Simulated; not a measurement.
**Ir: one candidate structure**

Where does Ir go from the start given, diamond type (Fd-3m, No. 227)?

Computed with an electronic-structure code (DFT r2SCAN, scalar-relativistic, plane waves, PAW, unless a step's input says otherwise).

## Step 1: The starting structure

Symmetry: Fd-3m, No. 227, cubic system. Conventional cell: a = 5.076 Å, b = 5.076 Å, c = 5.076 Å, α = 90.00°, β = 90.00°, γ = 90.00°. Around Ir (site symmetry -43m) lie 4 Ir at 2.20 Å.

Structure file:

```
CELL_PARAMETERS angstrom
0.00000 2.53803 2.53803
2.53803 0.00000 2.53803
2.53803 2.53803 0.00000
ATOMIC_POSITIONS crystal
Ir 0.50000 0.50000 0.50000
Ir 0.75000 0.75000 0.75000
```

## Step 2: A first look at the start

Contents of input.yaml:

```yaml
crystal:
  lattice:
    - [0.0, 2.5380291931, 2.5380291931]
    - [2.5380291931, 0.0, 2.5380291931]
    - [2.5380291931, 2.5380291931, 0.0]
  atoms:
    - { symbol: Ir, position: [0.5, 0.5, 0.5] }
    - { symbol: Ir, position: [0.75, 0.75, 0.75] }
basis:
  ecutwfc: 500
kpoints:
  mp_grid: { grid: [6, 6, 6] }
hamiltonian:
  xc: r2scan
scf:
  occupations: { method: gaussian, width: 0.1 }
  lower_state_search: "off"
output:
  forces: true
  stress: true
  eigenvalues: true
```

Standard output, shortened:

```text
Warning: RAYON_NUM_THREADS=1 ignored (pool sized by the plan → 1); use --threads N
[...]
Pseudopotentials: kind: paw
Pseudopotential: Ir, paw, valence charge 17, recommended cutoff 500 eV (meta_gga), Ir.paw
Functional definition: r2SCAN
[...]
Crystal: 2 atoms, lattice volume = 32.698 Å³
Basis set: ecut = 500 eV, 869 PW (Γ), exchange–correlation on 108×108×108 points (64 copies of the dense FFT grid, shifted against one another)
Bands: 21, of which v1, the nominal top of the filled ones, is band 17 counted from 1 (16 counted from 0)
Symmetry: 48 space group operations
Space group: Fd-3m (ITA 227), of the structure as read, at distance tolerance 3.2e-5 Å
k-points: 16 of 216
[...]
SCF iter   6: F=-23893.194670 eV  HF=-23893.194670 eV  |F-HF|=5.82e-11  |Δ(HF+E_count)|=   2.80e-8  Δρ=1.83e-6  dr2=6.58e-10  dr2_τ=1.40e-10  ethr=1.36e-10  ⟨swp⟩=2.5  Hψ=1204  notcnv=0
[...]
SCF converged after 6 iterations
Free energy (F): -23893.194670 eV
[...]
E sigma→0 (E₀):  -23893.191142 eV
Entropy (-TS):   -0.007057 eV (-3.528 meV/atom)
Fermi energy:    22.108668 eV
[...]
--- Forces (eV/Å), atoms counted from 1 ---
  atom   1  Ir    -0.00000000    -0.00000000     0.00000000
  atom   2  Ir     0.00000000    -0.00000000    -0.00000000
[...]
--- Stress (GPa, compression-positive) ---
       95.272646       0.000000       0.000000
       -0.000000      95.272646      -0.000000
       -0.000000       0.000000      95.272646
  P = ⅓ Tr σ = 95.2726 GPa (952.726 kbar)
--- Band table (eV; the first three rows and the last of 16) ---
[... band rows left out ...]
[...]
```

It took 1.9 s on 1 thread of an Arm CPU, shared host; peak memory 0.34 GiB.

From the probe: pressure 95.3 GPa, largest force 0.00 eV/Å, gap on this mesh none (metal). Stress or forces are large, so a loose relaxation on a coarse mesh comes first.

[end of part 1 of 3]
